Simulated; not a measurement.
# B2PLYP/STO-3G run of SnO (SMILES [O]=[Sn])

What is the energy change on altering one bond length of SnO at B2PLYP/STO-3G? 

Program for the calculation: unnamed code.

53 further runs of the same task are left out: 19 that didn't finish, 34 set aside as unsound or not needed.

## 1. Starting point

SnO: 2 atoms, total charge 0, spin state singlet. SMILES: `[O]=[Sn]`. The shape is that of a PBE0-D4/def2-TZVP optimisation.

Bond lengths: O1–Sn2 1.818 Å.

## 2. The energy at B2PLYP/STO-3G

Contents of in.yaml:

```yaml
crystal:
  periodic: [false, false, false]
  atoms:
    - {symbol: O, position_ang: [-0.000000, 0.000000, -0.007080]}
    - {symbol: Sn, position_ang: [0.000000, -0.000000, 1.810660]}
basis:
  gaussian: {orbitals: STO-3G}
hamiltonian: {xc: {name: B2PLYP}}
correlation: {frozen_orbitals: {O: 1, Sn: 18}}
accuracy: high
```

Run with:

```
$ dft run in.yaml --threads 1 --pin off --max-ram 3480MiB --events-out events.jsonl --progress --plain --runs-dir runs
```

Standard output:

```text
Warning: RAYON_NUM_THREADS=1 ignored (pool sized by the plan → 1); use --threads N
Functional definition: B2PLYP
  name "B2PLYP"
  parameter a = 0.53
  parameter c = 0.27
  exchange = (1 - a)*b88_x + a*exact_x
  correlation = (1 - c)*lyp_c + c*(mp2_os + mp2_ss)
568 factors; integrals over basis functions are off by at most 5.0e-9 eV
mean field evaluation 1: about -164318.0244 eV, gradient 3.7e1 eV
mean field evaluation 2: about -164318.0439 eV, gradient 3.7e1 eV
mean field evaluation 4: about -164325.2948 eV, gradient 3.2e0 eV
mean field evaluation 8: about -164325.3257 eV, gradient 2.4e-1 eV
mean field evaluation 16: about -164325.3221 eV, gradient 2.6e-6 eV
mean field -164325.32211349 eV, -6038.8442039669 hartree, gradient 2.9e-8 eV, S^2 0.000000; 0 other end points of the search recorded, 0 dependent functions left out; unrestricted orbitals would lower it
19 core orbitals not correlated: weight in the atoms' cores, before any rotation towards them, 1.000 or more for the frozen orbitals, at most 0.000 for the correlated occupied ones
reference -164325.32212789 eV, -6038.8442044960 hartree; 10, 10 occupied and 3, 3 virtual orbitals, 568 factors
second order -7.42853534 eV of doubles, -0.00000000 eV of singles
Total energy: -164327.32783243 eV, -6038.9179127784 hartree
```

Wall time 1.5 s (1 thread of Arm Neoverse V2, shared host); peak memory 0.11 GiB.

## 3. The distorted shape, same level

Contents of run.yaml:

```yaml
crystal:
  periodic: [false, false, false]
  atoms:
    - {symbol: O, position_ang: [-0.000000, 0.000000, -0.461540]}
    - {symbol: Sn, position_ang: [0.000000, -0.000000, 1.810660]}
basis:
  gaussian:
    orbitals: STO-3G
hamiltonian:
  xc: {name: B2PLYP}
correlation:
  frozen_orbitals: {O: 1, Sn: 18}
accuracy: high
```

Run with:

```
$ dft run run.yaml --threads 1 --pin off --max-ram 3480MiB --events-out events.jsonl --progress --plain --runs-dir runs
```

Standard output, cut to the lines that bear on the results:

```text
Warning: RAYON_NUM_THREADS=1 ignored (pool sized by the plan → 1); use --threads N
Functional definition: B2PLYP
  name "B2PLYP"
[...]
557 factors; integrals over basis functions are off by at most 5.0e-9 eV
[...]
mean field -164321.99974121 eV, -6038.7221090375 hartree, gradient 2.8e-8 eV, S^2 0.000000; 4 other end points of the search recorded, 0 dependent functions left out; unrestricted orbitals would lower it
19 core orbitals not correlated: weight in the atoms' cores, before any rotation towards them, 1.000 or more for the frozen orbitals, at most 0.000 for the correlated occupied ones
reference -164321.99975596 eV, -6038.7221095796 hartree; 10, 10 occupied and 3, 3 virtual orbitals, 557 factors
second order -12.32403660 eV of doubles, -0.00000000 eV of singles
Total energy: -164325.32724584 eV, -6038.8443925773 hartree
```

Wall time 2.8 s (1 thread of Arm Neoverse V2, shared host); peak memory 0.12 GiB.

## 4. Outcome

Level: B2PLYP/STO-3G, 19 core orbitals frozen.

| quantity | value |
| --- | --- |
| first shape: total energy | -6038.91791 Eh |
| distorted shape: total energy | -6038.84439 Eh |
| energy change with the O1–Sn2 bond stretched from 1.818 to 2.272 Å | 2.001 eV |

In words: With the O1–Sn2 bond stretched from 1.818 to 2.272 Å the energy rises by 2.00 eV (46 kcal/mol). The first shape isn't relaxed at this level, so the change isn't measured from a minimum. The minimal basis adds a large error of its own. The restricted solution (first shape) is unstable to spin breaking: an unrestricted one lies lower. Relativity is left out (first shape) although the molecule holds a heavy atom. The restricted solution (distorted shape) is unstable to spin breaking: an unrestricted one lies lower. Relativity is left out (distorted shape) although the molecule holds a heavy atom.
